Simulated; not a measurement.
**LiPt3: one candidate of a structure search**

Aim: relax a trial structure of LiPt3 and see where it ends.

Method: DFT PBE, scalar-relativistic, plane waves, PAW.

### 1 The starting structure

Symmetry: P4/mmm, No. 123, tetragonal system. The conventional cell has a = 3.697 Å, b = 3.697 Å, c = 5.228 Å, α = 90.00°, β = 90.00°, γ = 90.00°. Li (site symmetry 4/mmm) has 6 Pt at 2.61 Å as nearest neighbours. Pt (site symmetry 4/mmm) is surrounded by 2 Pt at 2.61 Å and 4 Li at 2.61 Å. Pt (site symmetry 4/mmm) is surrounded by 2 Li at 2.61 Å and 4 Pt at 2.61 Å. Pt (site symmetry 4/mmm) has 6 Pt at 2.61 Å as nearest neighbours.

As a file:

```cif
data_structure
_symmetry_space_group_name_H-M 'P4/mmm'
_symmetry_Int_Tables_number 123
_cell_length_a 3.6967
_cell_length_b 3.6967
_cell_length_c 5.2280
_cell_angle_alpha 90.000
_cell_angle_beta 90.000
_cell_angle_gamma 90.000
_cell_volume 71.44
loop_
_atom_site_label
_atom_site_type_symbol
_atom_site_symmetry_multiplicity
_atom_site_Wyckoff_symbol
_atom_site_fract_x
_atom_site_fract_y
_atom_site_fract_z
_atom_site_occupancy
Li1 Li 1 a 0.00000 0.00000 0.00000 1
Pt1 Pt 1 c 0.50000 0.50000 0.00000 1
Pt2 Pt 1 b 0.00000 0.00000 0.50000 1
Pt3 Pt 1 d 0.50000 0.50000 0.50000 1
```

Recipe of the guess: ordered superstructure of sc (P4/mmm, No. 123). Lengths come from tabulated atomic sizes and are only a guess.

### 2 The guess as it stands, on a coarse mesh

Contents of input.yaml:

```yaml
crystal:
  lattice:
    - [3.69674027, 0.0, 0.0]
    - [0.0, 3.69674027, 0.0]
    - [0.0, 0.0, 5.22798022]
  atoms:
    - { symbol: Li, position: [0.0, 0.0, 0.0] }
    - { symbol: Pt, position: [0.5, 0.5, 0.0] }
    - { symbol: Pt, position: [0.0, 0.0, 0.5] }
    - { symbol: Pt, position: [0.5, 0.5, 0.5] }
basis:
  ecutwfc: 420
kpoints:
  mp_grid: { grid: [6, 6, 4] }
hamiltonian:
  xc: pbe
scf:
  occupations: { method: gaussian, width: 0.1 }
  lower_state_search: "off"
output:
  forces: true
  stress: true
  eigenvalues: true
```

Started as:

```bash
$ dft run input.yaml --threads 1 --pin off --max-ram 2560MiB --backend cpu --events-out ev --progress --plain --runs-dir out
```

The program printed, shortened:

```text
[...]
SCF converged after 8 iterations
Free energy (F): -37772.515823 eV
[...]
E sigma→0 (E₀):  -37772.500334 eV
Entropy (-TS):   -0.030980 eV (-7.745 meV/atom)
Fermi energy:    13.544267 eV
[...]
--- Forces (eV/Å), atoms counted from 1 ---
  atom   1  Li    -0.00000000     0.00000000     0.00000000
  atom   2  Pt     0.00000000    -0.00000000    -0.00000000
  atom   3  Pt     0.00000000     0.00000000     0.00000000
  atom   4  Pt     0.00000000    -0.00000000    -0.00000000
[...]
--- Stress (GPa, compression-positive) ---
       -2.845712      -0.000000      -0.000000
       -0.000000      -2.845712      -0.000000
       -0.000000      -0.000000      -4.598643
  P = ⅓ Tr σ = -3.4300 GPa (-34.300 kbar)
--- Band table (eV; the first three rows and the last of 30) ---
[...]
```

Wall time 6.8 s (1 thread of Arm Neoverse N1, shared host); peak memory 0.35 GiB.

The probe gives pressure -3.4 GPa, largest force 0.00 eV/Å, gap on this mesh none (metal). The relaxation goes to the converged mesh at once.

(Continued in part 2 of 2.)
